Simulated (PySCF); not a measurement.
# C₂H₇NSi₂: core binding energies at several levels of theory, part 2 of 4

PySCF 2.14.0. Atoms count from 0.

### Step 4. Core holes by ΔSCF: PBE0, X2C

The job: settings as JSON, then the geometry in Å.

```
{"job": {"kind": "xps", "xc": "PBE0"}, "charge": 0, "multiplicity": 1}
N     -2.627176     1.199831     0.356126
Si    -1.934638    -0.331620    -0.033366
C     -0.084251    -0.373427    -0.045538
C      1.141606    -0.377605    -0.050185
Si     2.974300    -0.399906    -0.064401
H     -2.543832     1.959990    -0.310336
H     -2.540491     1.550836     1.303824
H     -2.384658    -1.322038     0.984573
H     -2.386626    -0.716855    -1.399749
H      3.491553    -0.043356     1.289143
H      3.453631    -1.763132    -0.434090
H      3.480255     0.588767    -1.060797
```

With the program's defaults for keys left out, this is: delta-SCF UKS PBE0, pcX-2 on the ionised atom, pcseg-1 elsewhere, spin-free X2C.

The log of the run:

```text
ground state, core basis on atom 0 (N), 144 functions
  cycle   1  E = -714.80760442  |g| = 4.66e-01
  cycle   2  E = -714.78198844  |g| = 5.79e-01
  cycle   3  E = -714.85824640  |g| = 6.10e-02
  cycle   4  E = -714.85887100  |g| = 3.11e-02
  cycle   5  E = -714.85909143  |g| = 1.37e-02
  cycle   6  E = -714.85913606  |g| = 4.21e-03
  cycle   7  E = -714.85913881  |g| = 3.14e-04
  E(ground) = -714.85887925 Eh
hole in N 1s of atom 0
  cycle   1  E = -699.30809772  |g| = 1.87e+00
  cycle   2  E = -698.99379053  |g| = 1.84e+00
  cycle   3  E = -699.96388246  |g| = 3.08e-01
  cycle   4  E = -699.95885565  |g| = 2.81e-01
  cycle   5  E = -700.00188888  |g| = 4.86e-02
  cycle   6  E = -700.00299505  |g| = 1.44e-02
  cycle   7  E = -700.00312827  |g| = 1.96e-03
  cycle   8  E = -700.00313207  |g| = 6.33e-04
  cycle   9  E = -700.00313133  |g| = 1.85e-04
  E(ion) = -700.00290912 Eh   <S^2> = 0.7602   hole on atom = 1.000   binding energy = 404.252 eV
ground state, core basis on atom 1 (Si), 155 functions
  cycle   1  E = -714.91681337  |g| = 2.10e-01
  cycle   2  E = -714.91674871  |g| = 4.07e-02
  cycle   3  E = -714.91608195  |g| = 6.21e-02
  cycle   4  E = -714.91698540  |g| = 1.65e-02
  cycle   5  E = -714.91704669  |g| = 2.82e-03
  cycle   6  E = -714.91704817  |g| = 2.53e-04
  E(ground) = -714.91685227 Eh
hole in Si 1s of atom 1
  cycle   1  E = -646.04362120  |g| = 4.38e+00
  cycle   2  E = -646.30487181  |g| = 1.95e+00
  cycle   3  E = -646.58508454  |g| = 9.80e-01
  cycle   4  E = -646.94880500  |g| = 5.61e-01
  cycle   5  E = -647.10800695  |g| = 1.28e-01
  cycle   6  E = -647.11596219  |g| = 3.17e-02
  cycle   7  E = -647.11646650  |g| = 8.15e-03
  cycle   8  E = -647.11649660  |g| = 2.75e-03
  cycle   9  E = -647.11650097  |g| = 6.10e-04
  cycle  10  E = -647.11650094  |g| = 1.32e-04
  E(ion) = -647.11624846 Eh   <S^2> = 0.7517   hole on atom = 1.000   binding energy = 1844.948 eV
hole in Si 2p of atom 1
  cycle   1  E = -710.65650504  |g| = 1.23e+00
  cycle   2  E = -710.55167628  |g| = 1.05e+00
  cycle   3  E = -710.82446380  |g| = 5.43e-01
  cycle   4  E = -710.97141855  |g| = 1.53e-01
  cycle   5  E = -710.98204906  |g| = 4.58e-02
  cycle   6  E = -710.98306518  |g| = 1.31e-02
  cycle   7  E = -710.98316268  |g| = 1.89e-03
  cycle   8  E = -710.98316328  |g| = 1.11e-03
  cycle   9  E = -710.98316393  |g| = 2.52e-04
  E(ion) = -710.98294123 Eh   <S^2> = 0.7521   hole on atom = 1.002   binding energy = 107.047 eV
  2p3/2 = 106.832 eV   2p1/2 = 107.448 eV
ground state, core basis on atom 2 (C), 144 functions
  cycle   1  E = -714.84889064  |g| = 6.16e-02
  cycle   2  E = -714.84854854  |g| = 4.30e-02
  cycle   3  E = -714.84842640  |g| = 4.87e-02
  cycle   4  E = -714.84903036  |g| = 6.00e-03
  cycle   5  E = -714.84903966  |g| = 8.99e-04
  cycle   6  E = -714.84903897  |g| = 1.47e-04
  E(ground) = -714.84880993 Eh
hole in C 1s of atom 2
  cycle   1  E = -703.63234026  |g| = 1.52e+00
  cycle   2  E = -702.52086084  |g| = 2.00e+00
  cycle   3  E = -704.07202454  |g| = 5.38e-01
  cycle   4  E = -704.15707077  |g| = 3.40e-01
  cycle   5  E = -704.21085484  |g| = 7.13e-02
  cycle   6  E = -704.21441915  |g| = 2.15e-02
  cycle   7  E = -704.21469019  |g| = 8.14e-03
  cycle   8  E = -704.21484369  |g| = 4.30e-03
  cycle   9  E = -704.21494690  |g| = 2.10e-03
  cycle  10  E = -704.21496035  |g| = 4.63e-04
  E(ion) = -704.21469036 Eh   <S^2> = 0.8073   hole on atom = 1.000   binding energy = 289.369 eV
ground state, core basis on atom 3 (C), 144 functions
  cycle   1  E = -714.84870934  |g| = 6.49e-02
  cycle   2  E = -714.84761569  |g| = 7.19e-02
  cycle   3  E = -714.84846477  |g| = 4.32e-02
  cycle   4  E = -714.84894713  |g| = 1.03e-03
  cycle   5  E = -714.84894817  |g| = 2.93e-04
  E(ground) = -714.84870004 Eh
hole in C 1s of atom 3
  cycle   1  E = -703.63002110  |g| = 1.52e+00
  cycle   2  E = -701.67666440  |g| = 2.26e+00
  cycle   3  E = -703.99469448  |g| = 6.44e-01
  cycle   4  E = -704.16091443  |g| = 3.37e-01
  cycle   5  E = -704.20109232  |g| = 1.59e-01
  cycle   6  E = -704.21167373  |g| = 4.42e-02
  cycle   7  E = -704.21283921  |g| = 1.05e-02
  cycle   8  E = -704.21299340  |g| = 4.64e-03
  cycle   9  E = -704.21306633  |g| = 2.88e-03
  cycle  10  E = -704.21310710  |g| = 8.87e-04
  cycle  11  E = -704.21310769  |g| = 2.12e-04
  E(ion) = -704.21281812 Eh   <S^2> = 0.8039   hole on atom = 1.000   binding energy = 289.417 eV
ground state, core basis on atom 4 (Si), 155 functions
  cycle   1  E = -714.91095418  |g| = 2.09e-01
  cycle   2  E = -714.91096161  |g| = 3.27e-02
  cycle   3  E = -714.91069132  |g| = 4.25e-02
  cycle   4  E = -714.91107075  |g| = 1.62e-02
  cycle   5  E = -714.91113749  |g| = 1.77e-03
  cycle   6  E = -714.91113852  |g| = 2.41e-04
  E(ground) = -714.91096760 Eh
hole in Si 1s of atom 4
  cycle   1  E = -646.04235172  |g| = 4.38e+00
  cycle   2  E = -644.72217646  |g| = 2.43e+00
  cycle   3  E = -642.55161100  |g| = 2.20e+00
  cycle   4  E = -647.03944572  |g| = 3.79e-01
  cycle   5  E = -647.00850540  |g| = 4.69e-01
  cycle   6  E = -647.11442390  |g| = 8.48e-02
  cycle   7  E = -647.11779276  |g| = 1.64e-02
  cycle   8  E = -647.11794741  |g| = 5.13e-03
  cycle   9  E = -647.11796401  |g| = 1.44e-03
  cycle  10  E = -647.11796412  |g| = 4.19e-04
  E(ion) = -647.11778058 Eh   <S^2> = 0.7518   hole on atom = 1.000   binding energy = 1844.747 eV
hole in Si 2p of atom 4
  cycle   1  E = -710.65260731  |g| = 1.22e+00
  cycle   2  E = -710.32601656  |g| = 1.18e+00
  cycle   3  E = -710.74339402  |g| = 6.48e-01
  cycle   4  E = -710.96146995  |g| = 1.90e-01
  cycle   5  E = -710.97556615  |g| = 9.31e-02
  cycle   6  E = -710.97918355  |g| = 2.90e-02
  cycle   7  E = -710.97962145  |g| = 7.17e-03
  cycle   8  E = -710.97964994  |g| = 1.81e-03
  cycle   9  E = -710.97965385  |g| = 5.39e-04
  cycle  10  E = -710.97965356  |g| = 2.42e-04
  E(ion) = -710.97950659 Eh   <S^2> = 0.7524   hole on atom = 1.002   binding energy = 106.981 eV
  2p3/2 = 106.758 eV   2p1/2 = 107.374 eV
```

Wall time 49 s (1 thread of Arm Neoverse V2, shared host); peak memory 0.64 GiB.

Binding energies by hole, beside the orbital energy of the ground state; the difference holds orbital relaxation and, for a density functional, its self-interaction error:

| hole | stands for | environment | ΔSCF (eV; 2p as the shell's mean) | −ε (eV) | ⟨S²⟩ |
| --- | --- | --- | --- | --- | --- |
| N1s on N0 | N0 | nitrogen bonded to Si, 2 H | 404.25 | 391.3 | 0.760 |
| Si1s on Si1 | Si1 | silicon bonded to C, N, 2 H | 1844.95 | 1807.1 | 0.752 |
| Si2p on Si1 | Si1 | silicon bonded to C, N, 2 H | 107.04 | 99.9 | 0.752 |
| C1s on C2 | C2 | alkyne carbon | 289.37 | 278.2 | 0.807 |
| C1s on C3 | C3 | alkyne carbon | 289.42 | 278.3 | 0.804 |
| Si1s on Si4 | Si4 | silicon bonded to C, 3 H | 1844.75 | 1807.0 | 0.752 |
| Si2p on Si4 | Si4 | silicon bonded to C, 3 H | 106.96 | 99.9 | 0.752 |

With the spin-orbit splitting: Si1 2p3/2 106.83, 2p1/2 107.45 eV; Si4 2p3/2 106.76, 2p1/2 107.37 eV. The table gives each 2p level as the mean over the whole 2p shell (two parts 2p3/2, one part 2p1/2), which differs a little from the single hole in the log.

### Step 5. X-ray photoelectron lines: PBE, X2C

The job, as its differences from that of step 4:

```diff
@@ -1,2 +1,2 @@
-{"job": {"kind": "xps", "xc": "PBE0"}, "charge": 0, "multiplicity": 1}
+{"job": {"kind": "xps", "xc": "PBE"}, "charge": 0, "multiplicity": 1}
 N     -2.627176     1.199831     0.356126
```

With the program's defaults for keys left out, this is: delta-SCF UKS PBE, pcX-2 on the ionised atom, pcseg-1 elsewhere, spin-free X2C.

The log of the run:

```text
ground state, core basis on atom 0 (N), 144 functions
  cycle   1  E = -714.70666126  |g| = 6.09e-01
  cycle   2  E = -714.51860462  |g| = 1.06e+00
  cycle   3  E = -714.79205982  |g| = 1.29e-01
  cycle   4  E = -714.79474871  |g| = 8.23e-02
  cycle   5  E = -714.79604333  |g| = 4.77e-02
  cycle   6  E = -714.79661517  |g| = 1.08e-02
  cycle   7  E = -714.79665473  |g| = 1.02e-03
  cycle   8  E = -714.79665457  |g| = 2.53e-04
  E(ground) = -714.79630693 Eh
hole in N 1s of atom 0
  cycle   1  E = -699.25592872  |g| = 1.88e+00
  cycle   2  E = -693.16247137  |g| = 3.19e+00
  cycle   3  E = -699.14005261  |g| = 1.05e+00
  cycle   4  E = -699.55399395  |g| = 7.94e-01
  cycle   5  E = -699.65191627  |g| = 7.44e-01
  cycle   6  E = -699.93655991  |g| = 1.59e-01
  cycle   7  E = -699.94966397  |g| = 7.59e-02
  cycle   8  E = -699.95295163  |g| = 1.55e-02
  cycle   9  E = -699.95309436  |g| = 2.51e-03
  cycle  10  E = -699.95309946  |g| = 8.10e-04
  cycle  11  E = -699.95309893  |g| = 1.91e-04
  E(ion) = -699.95279994 Eh   <S^2> = 0.7583   hole on atom = 1.000   binding energy = 403.912 eV
ground state, core basis on atom 1 (Si), 155 functions
  cycle   1  E = -714.85470533  |g| = 2.69e-01
  cycle   2  E = -714.85399484  |g| = 7.25e-02
  cycle   3  E = -714.84659490  |g| = 1.78e-01
  cycle   4  E = -714.85479291  |g| = 3.51e-02
  cycle   5  E = -714.85506052  |g| = 5.47e-03
  cycle   6  E = -714.85506652  |g| = 1.36e-03
  cycle   7  E = -714.85506826  |g| = 2.18e-04
  E(ground) = -714.85481762 Eh
hole in Si 1s of atom 1
  cycle   1  E = -646.01635140  |g| = 4.42e+00
  cycle   2  E = -644.56022523  |g| = 2.79e+00
  cycle   3  E = -639.55584172  |g| = 2.96e+00
  cycle   4  E = -646.76673804  |g| = 8.03e-01
  cycle   5  E = -646.78856323  |g| = 7.88e-01
  cycle   6  E = -647.08679231  |g| = 1.50e-01
  cycle   7  E = -647.09658834  |g| = 7.67e-02
  cycle   8  E = -647.09893929  |g| = 3.02e-02
  cycle   9  E = -647.09943080  |g| = 4.83e-03
  cycle  10  E = -647.09944443  |g| = 1.92e-03
  cycle  11  E = -647.09944720  |g| = 2.98e-04
  E(ion) = -647.09912736 Eh   <S^2> = 0.7513   hole on atom = 1.000   binding energy = 1843.726 eV
hole in Si 2p of atom 1
  cycle   1  E = -710.60570398  |g| = 1.24e+00
  cycle   2  E = -709.71817114  |g| = 1.60e+00
  cycle   3  E = -710.50773331  |g| = 8.45e-01
  cycle   4  E = -710.84677905  |g| = 4.20e-01
  cycle   5  E = -710.92878707  |g| = 1.15e-01
  cycle   6  E = -710.93433330  |g| = 5.17e-02
  cycle   7  E = -710.93627930  |g| = 9.30e-03
  cycle   8  E = -710.93631771  |g| = 6.29e-03
  cycle   9  E = -710.93633387  |g| = 9.74e-04
  cycle  10  E = -710.93633395  |g| = 1.47e-04
  E(ion) = -710.93602616 Eh   <S^2> = 0.7517   hole on atom = 1.002   binding energy = 106.636 eV
  2p3/2 = 106.439 eV   2p1/2 = 107.063 eV
ground state, core basis on atom 2 (C), 144 functions
  cycle   1  E = -714.78586995  |g| = 7.83e-02
  cycle   2  E = -714.78388300  |g| = 9.14e-02
  cycle   3  E = -714.78381550  |g| = 9.44e-02
  cycle   4  E = -714.78606946  |g| = 1.87e-02
  cycle   5  E = -714.78616652  |g| = 3.70e-03
  cycle   6  E = -714.78616962  |g| = 5.69e-04
  cycle   7  E = -714.78616894  |g| = 2.12e-04
  E(ground) = -714.78586663 Eh
hole in C 1s of atom 2
  cycle   1  E = -703.58468496  |g| = 1.53e+00
  cycle   2  E = -700.42571694  |g| = 2.74e+00
  cycle   3  E = -703.92507115  |g| = 6.14e-01
  cycle   4  E = -702.70614322  |g| = 1.37e+00
  cycle   5  E = -704.14049603  |g| = 1.87e-01
  cycle   6  E = -704.16090939  |g| = 1.12e-01
  cycle   7  E = -704.16599154  |g| = 7.69e-02
  cycle   8  E = -704.16888154  |g| = 1.99e-02
  cycle   9  E = -704.16911754  |g| = 2.31e-03
  cycle  10  E = -704.16912299  |g| = 1.08e-03
  cycle  11  E = -704.16912556  |g| = 4.88e-04
  E(ion) = -704.16880264 Eh   <S^2> = 0.7824   hole on atom = 1.000   binding energy = 288.905 eV
ground state, core basis on atom 3 (C), 144 functions
  cycle   1  E = -714.78564082  |g| = 8.18e-02
  cycle   2  E = -714.78079436  |g| = 1.41e-01
  cycle   3  E = -714.78462691  |g| = 7.27e-02
  cycle   4  E = -714.78603836  |g| = 3.15e-03
  cycle   5  E = -714.78604043  |g| = 7.69e-04
  cycle   6  E = -714.78604153  |g| = 3.29e-04
  E(ground) = -714.78571595 Eh
hole in C 1s of atom 3
  cycle   1  E = -703.58178911  |g| = 1.53e+00
  cycle   2  E = -699.38699517  |g| = 2.85e+00
  cycle   3  E = -703.68291763  |g| = 9.24e-01
  cycle   4  E = -703.85833470  |g| = 8.12e-01
  cycle   5  E = -704.08967335  |g| = 3.96e-01
  cycle   6  E = -704.15891611  |g| = 1.19e-01
  cycle   7  E = -704.16662889  |g| = 2.68e-02
  cycle   8  E = -704.16699411  |g| = 1.09e-02
  cycle   9  E = -704.16707245  |g| = 1.78e-03
  cycle  10  E = -704.16707732  |g| = 8.55e-04
  cycle  11  E = -704.16707843  |g| = 2.91e-04
  E(ion) = -704.16672999 Eh   <S^2> = 0.7818   hole on atom = 1.000   binding energy = 288.957 eV
ground state, core basis on atom 4 (Si), 155 functions
  cycle   1  E = -714.84910122  |g| = 2.67e-01
  cycle   2  E = -714.84901794  |g| = 4.87e-02
  cycle   3  E = -714.84789576  |g| = 7.66e-02
  cycle   4  E = -714.84881529  |g| = 4.49e-02
  cycle   5  E = -714.84933858  |g| = 5.14e-03
  cycle   6  E = -714.84934652  |g| = 8.64e-04
  cycle   7  E = -714.84934685  |g| = 3.33e-04
  E(ground) = -714.84915488 Eh
hole in Si 1s of atom 4
  cycle   1  E = -646.01459654  |g| = 4.41e+00
  cycle   2  E = -642.41889052  |g| = 3.12e+00
  cycle   3  E = -620.73385521  |g| = 3.87e+00
  cycle   4  E = -646.91461842  |g| = 5.73e-01
  cycle   5  E = -646.35836798  |g| = 1.07e+00
  cycle   6  E = -647.04823455  |g| = 3.07e-01
  cycle   7  E = -647.08459615  |g| = 1.58e-01
  cycle   8  E = -647.09811644  |g| = 5.87e-02
  cycle   9  E = -647.10007946  |g| = 1.36e-02
  cycle  10  E = -647.10018484  |g| = 3.14e-03
  cycle  11  E = -647.10019489  |g| = 3.98e-04
  E(ion) = -647.09999360 Eh   <S^2> = 0.7514   hole on atom = 1.000   binding energy = 1843.549 eV
hole in Si 2p of atom 4
  cycle   1  E = -710.60081094  |g| = 1.23e+00
  cycle   2  E = -707.52745521  |g| = 2.09e+00
  cycle   3  E = -709.99213788  |g| = 1.24e+00
  cycle   4  E = -710.84954137  |g| = 3.71e-01
  cycle   5  E = -710.86834261  |g| = 3.48e-01
  cycle   6  E = -710.92246643  |g| = 1.27e-01
  cycle   7  E = -710.93028053  |g| = 4.41e-02
  cycle   8  E = -710.93161951  |g| = 6.67e-03
  cycle   9  E = -710.93165082  |g| = 1.56e-03
  cycle  10  E = -710.93165275  |g| = 4.23e-04
  E(ion) = -710.93150051 Eh   <S^2> = 0.7515   hole on atom = 1.002   binding energy = 106.605 eV
  2p3/2 = 106.378 eV   2p1/2 = 107.001 eV
```

Run time: 24 s. Hardware: 1 thread of Arm Neoverse V2, shared host; peak memory 0.52 GiB.

The holes in one table. −ε is the ground-state orbital energy:

| hole | stands for | environment | ΔSCF (eV; 2p as the shell's mean) | −ε (eV) | ⟨S²⟩ |
| --- | --- | --- | --- | --- | --- |
| N1s on N0 | N0 | nitrogen bonded to Si, 2 H | 403.91 | 380.5 | 0.758 |
| Si1s on Si1 | Si1 | silicon bonded to C, N, 2 H | 1843.73 | 1783.9 | 0.751 |
| Si2p on Si1 | Si1 | silicon bonded to C, N, 2 H | 106.65 | 94.4 | 0.752 |
| C1s on C2 | C2 | alkyne carbon | 288.91 | 268.9 | 0.782 |
| C1s on C3 | C3 | alkyne carbon | 288.96 | 269.0 | 0.782 |
| Si1s on Si4 | Si4 | silicon bonded to C, 3 H | 1843.55 | 1783.8 | 0.751 |
| Si2p on Si4 | Si4 | silicon bonded to C, 3 H | 106.59 | 94.3 | 0.752 |

With the spin-orbit splitting: Si1 2p3/2 106.44, 2p1/2 107.06 eV; Si4 2p3/2 106.38, 2p1/2 107.00 eV. The table gives each 2p level as the mean over the whole 2p shell (two parts 2p3/2, one part 2p1/2), which differs a little from the single hole in the log.

(Continued in part 3 of 4.)
